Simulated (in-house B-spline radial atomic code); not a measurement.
**Os⁴⁺: excited configurations**

Wanted: excitation energies of Os⁴⁺ as differences of total energies (ΔSCF).

Method: scalar-relativistic (spin-free one-electron X2C) CAM-B3LYP, spin-polarised, spherical density, exact exchange averaged over the configuration, Fermi nucleus, basis-set limit. Code: in-house B-spline radial atomic code version 1.

### Step 1. The system

| Quantity | Value |
| --- | --- |
| element | osmium (Z = 76) |
| charge | +4 |
| electrons | 72 |
| configuration | [Xe] 4f14 5d4 |
| Hamiltonian | scalar-relativistic (X2C) |
| nucleus | Fermi, rms radius 5.413 fm |

The outer shells:

[Xe] 4f14 5d4
```
[Xe] core
4f [↑↓][↑↓][↑↓][↑↓][↑↓][↑↓][↑↓]
5d [↑ ][↑ ][↑ ][↑ ][  ]
```

Where spins are not typed, each open shell is filled with up spins first.

Input settings:

```ini
Z = 76
electrons = 72.0
configuration = [Xe] 4f14 5d4
hamiltonian = x2c
method = camb3lyp
spin_polarised = True
nucleus = fermi
rms_radius = 5.4126
mass_number = 192
atomic_mass = 191.961478765
speed_of_light = 137.035999084
exact_exchange = averaged over the configuration
```

This reference run was done before. Its total energy is -17253.103099 hartree, and its levels are (the highest eight at most):

```
orbital  occupation  energy (eV)  <r> (bohr)
4d down           5      -327.40      0.4891
  5s up           1      -143.61       1.007
5s down           1      -140.86       1.000
  4f up           7      -104.15      0.5558
4f down           7      -103.59      0.5521
  5p up           3      -102.04       1.153
5p down           3      -98.290       1.145
  5d up           4      -52.725       1.531
```

### Step 2. [Kr] 4d9 4f14 5s2 5p6 5d5

The settings differ from step 1 so:

```diff
@@ -2,3 +2,3 @@
 electrons = 72.0
-configuration = [Xe] 4f14 5d4
+configuration = [Kr] 4d9 4f14 5s2 5p6 5d5
 hamiltonian = x2c
```

Command:

```console
$ python run_scf.py task.json out
```

One command runs all members of the session, one after another, from task.json.

The program writes no log. Results of the run, from its result record (rounded, main fields):

```text
status: converged
scf [iteration, energy, orbital gradient]:
  - [1, -17239.9541397, 0.559]
  - [2, -17241.9353193, 0.18]
  - [3, -17242.9325869, 0.0402]
  - [4, -17242.957862, 0.0137]
  - [5, -17242.9606302, 0.00472]
  - [6, -17242.9609285, 0.00184]
  - [7, -17242.9609937, 0.000165]
  - [8, -17242.9609939, 2.8e-05]
  - [9, -17242.9609939, 2.39e-06]
  - [10, -17242.9609939, 6.87e-08]
energy [hartree]: {"total": -17242.9609939, "kinetic": 19584.2195083, "nuclear": -43077.5778766, "coulomb": 6593.50382026, "exact_exchange": -69.7889593752, "xc": -273.317486484}
orbitals [hartree, bohr; first row names the columns]:
  - ["name", "occ", "eps", "<r>"]
  - ["1s up", 1.0, -2712.4637, 0.016915]
  - ["1s down", 1.0, -2712.4633, 0.016915]
  - ["2s up", 1.0, -475.45724, 0.074065]
  - ["2s down", 1.0, -475.4066, 0.074062]
  - ["2p up", 3.0, -415.91528, 0.066681]
  - ["2p down", 3.0, -415.87062, 0.066677]
  - ["3s up", 1.0, -112.91484, 0.19328]
  - ["3s down", 1.0, -112.89356, 0.19326]
  - ["3p up", 3.0, -95.27911, 0.19365]
  - ["3p down", 3.0, -95.254963, 0.19362]
  - ["3d up", 5.0, -74.840123, 0.17609]
  - ["3d down", 5.0, -74.796306, 0.17614]
  - ["4s up", 1.0, -25.881078, 0.43088]
  - ["4s down", 1.0, -25.781126, 0.43101]
  - ["4p up", 3.0, -20.02568, 0.45683]
  - ["4p down", 3.0, -19.919855, 0.45703]
  - ["4d up", 5.0, -12.551047, 0.48595]
  - ["4d down", 4.0, -12.464731, 0.48622]
  - ["4f up", 7.0, -4.2849139, 0.54163]
  - ["4f down", 7.0, -4.199301, 0.53954]
  - ["5s up", 1.0, -5.4849292, 0.99253]
  - ["5s down", 1.0, -5.3420681, 0.9863]
  - ["5p up", 3.0, -3.9187201, 1.1314]
  - ["5p down", 3.0, -3.7353743, 1.1252]
  - ["5d up", 5.0, -2.0292715, 1.4822]
sum_r [bohr^k]: {"-1": 587.2573, "1": 35.5975, "2": 33.41146}
energy_minus_base [hartree]: 10.1421049
```

It took 2.7 s on 1 thread, shared host.

energy_minus_base is the energy less that of the reference run.

### Step 3. Run with [Kr] 4d9 4f14 5s2 5p6 5d4 6f1

The settings differ from step 2 so:

```diff
@@ -2,3 +2,3 @@
 electrons = 72.0
-configuration = [Kr] 4d9 4f14 5s2 5p6 5d5
+configuration = [Kr] 4d9 4f14 5s2 5p6 5d4 6f1
 hamiltonian = x2c
```

Results of the run:

```text
status: converged
scf [iteration, energy, orbital gradient]:
  - [1, -17238.231617, 0.559]
  - [2, -17240.4187148, 0.181]
  - [3, -17241.3424921, 0.0385]
  - [4, -17241.364336, 0.0144]
  - [5, -17241.3673476, 0.00436]
  - [6, -17241.3675374, 0.00181]
  - [7, -17241.3675877, 0.000159]
  - [8, -17241.3675879, 2.67e-05]
  - [9, -17241.3675879, 1.63e-06]
  - [10, -17241.3675879, 3.25e-07]
energy [hartree]: {"total": -17241.3675879, "kinetic": 19582.7339332, "nuclear": -43047.1713809, "coulomb": 6565.46869799, "exact_exchange": -69.4631089513, "xc": -272.935729351}
orbitals [hartree, bohr; first row names the columns]:
  - ["name", "occ", "eps", "<r>"]
  - ["1s up", 1.0, -2712.866, 0.016915]
  - ["1s down", 1.0, -2712.8655, 0.016915]
  - ["2s up", 1.0, -475.86045, 0.074064]
  - ["2s down", 1.0, -475.81216, 0.074062]
  - ["2p up", 3.0, -416.31887, 0.06668]
  - ["2p down", 3.0, -416.27626, 0.066677]
  - ["3s up", 1.0, -113.31141, 0.19328]
  - ["3s down", 1.0, -113.29054, 0.19326]
  - ["3p up", 3.0, -95.675692, 0.19364]
  - ["3p down", 3.0, -95.652054, 0.19362]
  - ["3d up", 5.0, -75.237266, 0.17609]
  - ["3d down", 5.0, -75.194917, 0.17613]
  - ["4s up", 1.0, -26.273487, 0.43087]
  - ["4s down", 1.0, -26.17564, 0.43099]
  - ["4p up", 3.0, -20.417917, 0.4568]
  - ["4p down", 3.0, -20.314162, 0.45701]
  - ["4d up", 5.0, -12.942419, 0.48597]
  - ["4d down", 4.0, -12.858862, 0.48617]
  - ["4f up", 7.0, -4.6743083, 0.54038]
  - ["4f down", 7.0, -4.5917621, 0.53888]
  - ["5s up", 1.0, -5.8476113, 0.98751]
  - ["5s down", 1.0, -5.7220116, 0.98245]
  - ["5p up", 3.0, -4.2614255, 1.1204]
  - ["5p down", 3.0, -4.1023608, 1.1155]
  - ["5d up", 4.0, -2.3395929, 1.4375]
  - ["6f up", 1.0, -0.54739406, 5.4529]
sum_r [bohr^k]: {"-1": 586.8575, "1": 39.30441, "2": 63.80232}
energy_minus_base [hartree]: 11.7355109
```

Wall time 3.6 s (1 thread, shared host).

### Step 4. [Kr] 4d9 4f14 5s2 5p6 5d4 6p1

The settings differ from step 3 so:

```diff
@@ -2,3 +2,3 @@
 electrons = 72.0
-configuration = [Kr] 4d9 4f14 5s2 5p6 5d4 6f1
+configuration = [Kr] 4d9 4f14 5s2 5p6 5d4 6p1
 hamiltonian = x2c
```

Results of the run:

```text
status: converged
scf [iteration, energy, orbital gradient]:
  - [1, -17239.2623066, 0.56]
  - [2, -17241.2311872, 0.177]
  - [3, -17242.1839555, 0.0392]
  - [4, -17242.2086718, 0.013]
  - [5, -17242.2114881, 0.0043]
  - [6, -17242.2117792, 0.00171]
  - [7, -17242.2118288, 0.000183]
  - [8, -17242.2118291, 2.16e-05]
  - [9, -17242.2118291, 2.08e-06]
  - [10, -17242.2118291, 2.89e-08]
energy [hartree]: {"total": -17242.2118291, "kinetic": 19583.6723334, "nuclear": -43061.323597, "coulomb": 6577.94677681, "exact_exchange": -69.4713284013, "xc": -273.036013978}
orbitals [hartree, bohr; first row names the columns]:
  - ["name", "occ", "eps", "<r>"]
  - ["1s up", 1.0, -2712.6813, 0.016915]
  - ["1s down", 1.0, -2712.6798, 0.016915]
  - ["2s up", 1.0, -475.68088, 0.074064]
  - ["2s down", 1.0, -475.63233, 0.074062]
  - ["2p up", 3.0, -416.13901, 0.06668]
  - ["2p down", 3.0, -416.09572, 0.066677]
  - ["3s up", 1.0, -113.13546, 0.19328]
  - ["3s down", 1.0, -113.1143, 0.19326]
  - ["3p up", 3.0, -95.499805, 0.19364]
  - ["3p down", 3.0, -95.4757, 0.19362]
  - ["3d up", 5.0, -75.060969, 0.17609]
  - ["3d down", 5.0, -75.018471, 0.17613]
  - ["4s up", 1.0, -26.09855, 0.43087]
  - ["4s down", 1.0, -25.999829, 0.43099]
  - ["4p up", 3.0, -20.24313, 0.45681]
  - ["4p down", 3.0, -20.13831, 0.45701]
  - ["4d up", 5.0, -12.767467, 0.48601]
  - ["4d down", 4.0, -12.683139, 0.48619]
  - ["4f up", 7.0, -4.4999757, 0.5406]
  - ["4f down", 7.0, -4.4167325, 0.53907]
  - ["5s up", 1.0, -5.6790315, 0.98777]
  - ["5s down", 1.0, -5.5514109, 0.98328]
  - ["5p up", 3.0, -4.0940656, 1.1218]
  - ["5p down", 3.0, -3.9345759, 1.1174]
  - ["5d up", 4.0, -2.1800365, 1.4537]
  - ["6p up", 1.0, -1.3521239, 2.6225]
sum_r [bohr^k]: {"-1": 587.0436, "1": 36.55343, "2": 37.97472}
energy_minus_base [hartree]: 10.8912697
```

Wall time 3.5 s (1 thread, shared host).

### Step 5. [Kr] 4d10 4f14 5s2 5p5 5d5

The settings differ from step 4 so:

```diff
@@ -2,3 +2,3 @@
 electrons = 72.0
-configuration = [Kr] 4d9 4f14 5s2 5p6 5d4 6p1
+configuration = [Kr] 4d10 4f14 5s2 5p5 5d5
 hamiltonian = x2c
```

Results of the run:

```text
status: converged
scf [iteration, energy, orbital gradient]:
  - [1, -17249.0928877, 0.563]
  - [2, -17251.1558683, 0.118]
  - [3, -17251.4474105, 0.0326]
  - [4, -17251.4654752, 0.0123]
  - [5, -17251.4676851, 0.0041]
  - [6, -17251.4678993, 0.00224]
  - [7, -17251.4679825, 0.000162]
  - [8, -17251.4679829, 2.93e-05]
  - [9, -17251.4679829, 1.6e-06]
  - [10, -17251.4679829, 5.12e-08]
energy [hartree]: {"total": -17251.4679829, "kinetic": 19591.9823067, "nuclear": -43120.1769623, "coulomb": 6620.93812925, "exact_exchange": -70.1740416111, "xc": -274.037415017}
orbitals [hartree, bohr; first row names the columns]:
  - ["name", "occ", "eps", "<r>"]
  - ["1s up", 1.0, -2711.8863, 0.016915]
  - ["1s down", 1.0, -2711.8813, 0.016915]
  - ["2s up", 1.0, -474.84515, 0.074068]
  - ["2s down", 1.0, -474.82613, 0.074067]
  - ["2p up", 3.0, -415.30283, 0.066683]
  - ["2p down", 3.0, -415.28374, 0.066682]
  - ["3s up", 1.0, -112.41454, 0.19331]
  - ["3s down", 1.0, -112.40567, 0.19331]
  - ["3p up", 3.0, -94.777335, 0.19369]
  - ["3p down", 3.0, -94.76658, 0.19369]
  - ["3d up", 5.0, -74.317384, 0.17616]
  - ["3d down", 5.0, -74.301658, 0.17617]
  - ["4s up", 1.0, -25.450371, 0.43189]
  - ["4s down", 1.0, -25.424945, 0.43195]
  - ["4p up", 3.0, -19.612408, 0.45844]
  - ["4p down", 3.0, -19.586412, 0.45851]
  - ["4d up", 5.0, -12.157638, 0.48922]
  - ["4d down", 5.0, -12.12762, 0.48883]
  - ["4f up", 7.0, -3.9351992, 0.55543]
  - ["4f down", 7.0, -3.8971398, 0.54971]
  - ["5s up", 1.0, -5.3836287, 1.0039]
  - ["5s down", 1.0, -5.188965, 0.99574]
  - ["5p up", 3.0, -3.8504722, 1.1463]
  - ["5p down", 2.0, -3.634641, 1.1403]
  - ["5d up", 5.0, -2.0016986, 1.505]
sum_r [bohr^k]: {"-1": 587.8163, "1": 35.37739, "2": 33.17864}
energy_minus_base [hartree]: 1.63511587
```

Run time: 2 s. Hardware: 1 thread, shared host.

### Step 6. [Kr] 4d10 4f14 5s2 5p5 5d4 6p1

The settings differ from step 5 so:

```diff
@@ -2,3 +2,3 @@
 electrons = 72.0
-configuration = [Kr] 4d10 4f14 5s2 5p5 5d5
+configuration = [Kr] 4d10 4f14 5s2 5p5 5d4 6p1
 hamiltonian = x2c
```

Results of the run:

```text
status: converged
scf [iteration, energy, orbital gradient]:
  - [1, -17248.4178404, 0.563]
  - [2, -17250.4358907, 0.12]
  - [3, -17250.7173752, 0.0324]
  - [4, -17250.7356856, 0.0113]
  - [5, -17250.7379968, 0.00377]
  - [6, -17250.7382124, 0.00196]
  - [7, -17250.7382788, 0.000171]
  - [8, -17250.7382792, 2.44e-05]
  - [9, -17250.7382792, 2.38e-06]
  - [10, -17250.7382792, 4.58e-08]
energy [hartree]: {"total": -17250.7382792, "kinetic": 19591.44109, "nuclear": -43104.3033874, "coulomb": 6605.74638404, "exact_exchange": -69.8586683214, "xc": -273.763697578}
orbitals [hartree, bohr; first row names the columns]:
  - ["name", "occ", "eps", "<r>"]
  - ["1s up", 1.0, -2712.0989, 0.016915]
  - ["1s down", 1.0, -2712.0926, 0.016915]
  - ["2s up", 1.0, -475.0631, 0.074068]
  - ["2s down", 1.0, -475.04603, 0.074067]
  - ["2p up", 3.0, -415.52091, 0.066683]
  - ["2p down", 3.0, -415.50303, 0.066682]
  - ["3s up", 1.0, -112.62941, 0.19331]
  - ["3s down", 1.0, -112.62051, 0.19331]
  - ["3p up", 3.0, -94.992285, 0.19369]
  - ["3p down", 3.0, -94.981414, 0.19368]
  - ["3d up", 5.0, -74.532473, 0.17616]
  - ["3d down", 5.0, -74.517896, 0.17617]
  - ["4s up", 1.0, -25.662511, 0.43189]
  - ["4s down", 1.0, -25.638041, 0.43194]
  - ["4p up", 3.0, -19.824591, 0.45843]
  - ["4p down", 3.0, -19.799308, 0.4585]
  - ["4d up", 5.0, -12.368894, 0.48929]
  - ["4d down", 5.0, -12.340533, 0.4888]
  - ["4f up", 7.0, -4.1448984, 0.55417]
  - ["4f down", 7.0, -4.109031, 0.54916]
  - ["5s up", 1.0, -5.5740115, 0.99907]
  - ["5s down", 1.0, -5.3932123, 0.99269]
  - ["5p up", 3.0, -4.02218, 1.1364]
  - ["5p down", 2.0, -3.8289307, 1.1322]
  - ["5d up", 4.0, -2.1488939, 1.4762]
  - ["6p up", 1.0, -1.3424963, 2.6413]
sum_r [bohr^k]: {"-1": 587.6076, "1": 36.33241, "2": 37.78067}
energy_minus_base [hartree]: 2.36481956
```

It took 3.1 s on 1 thread, shared host.

### Step 7. Run with [Kr] 4d9 4f14 5s2 5p6 5d4 6s1

The settings differ from step 6 so:

```diff
@@ -2,3 +2,3 @@
 electrons = 72.0
-configuration = [Kr] 4d10 4f14 5s2 5p5 5d4 6p1
+configuration = [Kr] 4d9 4f14 5s2 5p6 5d4 6s1
 hamiltonian = x2c
```

Results of the run:

```text
status: converged
scf [iteration, energy, orbital gradient]:
  - [1, -17239.6637685, 0.559]
  - [2, -17241.645555, 0.176]
  - [3, -17242.567258, 0.0385]
  - [4, -17242.5902186, 0.0124]
  - [5, -17242.592977, 0.00424]
  - [6, -17242.593231, 0.00168]
  - [7, -17242.5932787, 0.000189]
  - [8, -17242.5932791, 2.16e-05]
  - [9, -17242.5932791, 4.8e-06]
  - [10, -17242.5932791, 1.8e-07]
energy [hartree]: {"total": -17242.5932791, "kinetic": 19584.3319763, "nuclear": -43065.9952097, "coulomb": 6581.74576238, "exact_exchange": -69.5806534054, "xc": -273.095154789}
orbitals [hartree, bohr; first row names the columns]:
  - ["name", "occ", "eps", "<r>"]
  - ["1s up", 1.0, -2712.6285, 0.016915]
  - ["1s down", 1.0, -2712.6259, 0.016915]
  - ["2s up", 1.0, -475.62935, 0.074064]
  - ["2s down", 1.0, -475.58007, 0.074062]
  - ["2p up", 3.0, -416.08693, 0.06668]
  - ["2p down", 3.0, -416.04382, 0.066677]
  - ["3s up", 1.0, -113.08387, 0.19328]
  - ["3s down", 1.0, -113.06182, 0.19326]
  - ["3p up", 3.0, -95.447453, 0.19365]
  - ["3p down", 3.0, -95.423305, 0.19362]
  - ["3d up", 5.0, -75.008647, 0.17609]
  - ["3d down", 5.0, -74.96612, 0.17613]
  - ["4s up", 1.0, -26.047267, 0.43086]
  - ["4s down", 1.0, -25.94727, 0.43099]
  - ["4p up", 3.0, -20.190752, 0.45683]
  - ["4p down", 3.0, -20.085775, 0.45701]
  - ["4d up", 5.0, -12.715299, 0.48602]
  - ["4d down", 4.0, -12.630669, 0.4862]
  - ["4f up", 7.0, -4.4479672, 0.54068]
  - ["4f down", 7.0, -4.3644674, 0.53914]
  - ["5s up", 1.0, -5.6303678, 0.98748]
  - ["5s down", 1.0, -5.500896, 0.98346]
  - ["5p up", 3.0, -4.0448973, 1.1246]
  - ["5p down", 3.0, -3.8846996, 1.1179]
  - ["5d up", 4.0, -2.1371646, 1.4598]
  - ["6s up", 1.0, -1.7167943, 2.2396]
sum_r [bohr^k]: {"-1": 587.1076, "1": 36.20617, "2": 36.01255}
energy_minus_base [hartree]: 10.5098197
```

Run time: 3.1 s. Hardware: 1 thread, shared host.

### Step 8. The excitation energies

| net move | configuration | 2|M_S|+1 | energy above the reference (eV) | largest <r> (bohr) |
| --- | --- | --- | --- | --- |
| 5p → 5d | [Kr] 4d10 4f14 5s2 5p5 5d5 | 7 | 44.494 | 1.50 |
| 5p → 6p | [Kr] 4d10 4f14 5s2 5p5 5d4 6p1 | 7 | 64.350 | 2.64 |
| 4d → 5d | [Kr] 4d9 4f14 5s2 5p6 5d5 | 7 | 275.98 | 1.48 |
| 4d → 6s | [Kr] 4d9 4f14 5s2 5p6 5d4 6s1 | 7 | 285.99 | 2.24 |
| 4d → 6p | [Kr] 4d9 4f14 5s2 5p6 5d4 6p1 | 7 | 296.37 | 2.62 |
| 4d → 6f | [Kr] 4d9 4f14 5s2 5p6 5d4 6f1 | 7 | 319.34 | 5.45 |

The lowest of them is 5p → 5d at 44.494 eV and the highest 4d → 6f at 319.34 eV. 4 of them lie more than 60 % above minus the reference's highest level (52.725 eV), in the range where a state can decay by emitting an electron. The reference has 2|M_S|+1 = 5; 6 of the configurations differ from it in spin. These are spherical averages at the typed spins, not spectroscopic levels.
